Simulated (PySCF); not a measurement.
# One shape, several levels: doublet [Br2]+

Wanted: a comparison of 6 runs (UB2PLYP/aug-cc-pVTZ, UB3LYP/aug-cc-pVTZ, UBHLYP/aug-cc-pVTZ, UCAM-B3LYP/aug-cc-pVTZ, UM06-2X/aug-cc-pVTZ, UTPSS/aug-cc-pVTZ) of doublet [Br2]+. Input form: a Python script.

The results are computed with PySCF 2.14.0.

4 further runs of the same task are left out: 4 set aside as unsound or not needed. Runs told in other sessions of the task aren't counted.

**1. Starting point**

[Br2]+ has 2 atoms, charge +1, and is taken as a doublet. SMILES of the parent species: `BrBr`. The coordinates come from a GFN2-xTB relaxation. That shape belongs to the parent species and isn't relaxed for this state.

Bond lengths: Br1–Br2 2.282 Å.

**2. The energy at UB2PLYP/aug-cc-pVTZ (run 1)**

Input file calc.py:

```python
from pyscf import gto, dft, mp

molecule = gto.M(
    atom=[
    ('Br', (0.973120, -0.325440, 0.498590)),
    ('Br', (-0.973120, 0.325440, -0.498590)),
],
    charge=1,
    basis='aug-cc-pvtz',
    verbose=4,
    spin=1,
    max_memory=1860,
)

mf = dft.UKS(molecule, xc='0.53*HF + 0.47*B88, 0.73*LYP')
mf.conv_tol = 1e-10
mf.grids.level = 5
mf.kernel()
if not mf.converged:
    mf = mf.newton().run(mf.mo_coeff, mf.mo_occ)

pt = mp.MP2(mf, frozen=18).run()
e_final = mf.e_tot + 0.27 * pt.e_corr
print('PT2 part  %.8f' % (0.27 * pt.e_corr))
print('E = %.10f Eh' % e_final)
```

The run is started by

```console
$ OMP_NUM_THREADS=1 python calc.py
```

Standard output:

```text
PySCF version 2.14.0

[... 52 lines left out ...]
WARN: beta  nocc = 34  HOMO -0.300117196572119 >= LUMO -0.300117185571332
[... 38 lines left out ...]
converged SCF energy = -5147.07021753716  <S^2> = 0.75868282  2S+1 = 2.0086641
[... 1 line left out ...]
******** <class 'pyscf.mp.ump2.UMP2'> ********
nocc = (np.int64(17), np.int64(16)), nmo = (100, 100)
frozen orbitals 18
E(UMP2) = -5147.61698234516  E_corr = -0.546764808007079
E(SCS-UMP2) = -5147.58504280856  E_corr = -0.514825271404973
E_corr(same-spin) = -0.163029805619448
E_corr(oppo-spin) = -0.383735002387631
PT2 part  -0.14762650
E = -5147.2178440353 Eh
```

Wall time 23 s (1 thread of Arm Neoverse V2, shared host); peak memory 0.63 GiB.

**3. The energy at UB3LYP/aug-cc-pVTZ (run 2)**

Input file calc.py:

```python
from pyscf import gto, dft

mol = gto.M(
    atom=[
    ('Br', (0.973120, -0.325440, 0.498590)),
    ('Br', (-0.973120, 0.325440, -0.498590)),
],
    charge=1,
    basis='aug-cc-pvtz',
    spin=1,
    verbose=4,
    max_memory=1860,
)

mf = dft.UKS(mol)
mf.xc = 'b3lyp'
mf.conv_tol = 1e-10
mf.grids.level = 5
mf.kernel()
if not mf.converged:
    mf = mf.newton().run(mf.mo_coeff, mf.mo_occ)

energy = mf.e_tot
print('E = %.10f Eh' % energy)
```

The run is started by

```console
$ OMP_NUM_THREADS=1 python calc.py
```

Standard output:

```text
PySCF version 2.14.0

[... 50 lines left out ...]
WARN: beta  nocc = 34  HOMO -0.281822843327827 >= LUMO -0.281822822505527
[... 1 line left out ...]
WARN: HOMO -0.281822822505528 >= LUMO -0.281822822505527
[... 38 lines left out ...]
converged SCF energy = -5148.06642336094  <S^2> = 0.7531013  2S+1 = 2.0030989
E = -5148.0664233609 Eh
```

It took 21 s on 1 thread of Arm Neoverse V2, shared host; peak memory 0.63 GiB.

**4. The energy at UBHLYP/aug-cc-pVTZ (run 3)**

Input file mol.xyz:

```xyz
2

Br     0.973120    -0.325440     0.498590
Br    -0.973120     0.325440    -0.498590
```

Input file run.py:

```python
from pyscf import gto, dft

mol = gto.M(
    atom='mol.xyz',
    verbose=3,
    basis='aug-cc-pvtz',
    max_memory=1860,
    spin=1,
    charge=1,
)

myscf = dft.UKS(mol, xc='bhandhlyp')
myscf.grids.level = 5
myscf.conv_tol = 1e-10
myscf.kernel()
if not myscf.converged:
    myscf = myscf.newton().run(myscf.mo_coeff, myscf.mo_occ)

energy = myscf.e_tot
print('Final energy', energy)
```

The run is started by

```console
$ OMP_NUM_THREADS=1 python run.py
```

Standard output:

```text
WARN: HOMO -0.30680713253558 >= LUMO -0.306807132535579

converged SCF energy = -5147.98534815176  <S^2> = 0.75752905  2S+1 = 2.0075149
Final energy -5147.985348151761
```

Run time: 20 s. Hardware: 1 thread of Arm Neoverse V2, shared host; peak memory 0.63 GiB.

Runs 4 to 5 aren't shown in full; the table further down has their settings and results.

**5. A single-point energy at UTPSS/aug-cc-pVTZ (run 6)**

Input file input.xyz:

```xyz
2
Br2
Br     0.973120    -0.325440     0.498590
Br    -0.973120     0.325440    -0.498590
```

Input file calc.py:

```python
from pyscf import gto, dft

mol = gto.Mole()
mol.atom = 'input.xyz'
mol.spin = 1
mol.basis = 'aug-cc-pvtz'
mol.max_memory = 1860
mol.charge = 1
mol.verbose = 3
mol.build()

myscf = dft.UKS(mol, xc='tpss')
myscf.grids.level = 5
myscf.conv_tol = 1e-10
myscf.kernel()
if not myscf.converged:
    myscf = myscf.newton().run(myscf.mo_coeff, myscf.mo_occ)

etot = myscf.e_tot
print('Final energy', etot)
```

The run is started by

```console
$ OMP_NUM_THREADS=1 python calc.py
```

Standard output:

```text
WARN: HOMO -0.266246782414147 >= LUMO -0.266246782414148

WARN: HOMO -0.570901897756269 >= LUMO -0.570766918082202

converged SCF energy = -5147.83347694916  <S^2> = 0.75214454  2S+1 = 2.0021434
Final energy -5147.833476949162
```

It took 37 s on 1 thread of Arm Neoverse V2, shared host; peak memory 0.68 GiB.

**6. Overview of the runs**

```csv
run,level,frozen core orbitals,energy (Eh),HOMO energy (eV),LUMO energy (eV),⟨S²⟩,wall time
1,UB2PLYP/aug-cc-pVTZ,18,-5147.217844,-16.26,-11.76,0.759,23 s
2,UB3LYP/aug-cc-pVTZ,–,-5148.066423,-14.89,-13.24,0.753,21 s
3,UBHLYP/aug-cc-pVTZ,–,-5147.985348,-16.34,-12.13,0.758,20 s
4,UCAM-B3LYP/aug-cc-pVTZ,–,-5148.253680,-16.52,-11.99,0.755,54 s
5,UM06-2X/aug-cc-pVTZ,–,-5148.073973,-16.37,-12.28,0.755,39 s
6,UTPSS/aug-cc-pVTZ,–,-5147.833477,-13.97,-13.82,0.752,37 s
```

**7. Summary of results**

```
                                 quantity           value
                      run 6: total energy  -5147.83348 Eh
run 6: HOMO energy (highest over α and β)       -13.97 eV
 run 6: LUMO energy (lowest over α and β)       -13.82 eV
                              run 6: ⟨S²⟩           0.752
```

In words: Totals of different functionals can't be ranked against each other. All runs together took 3.2 min, the longest 54 s.
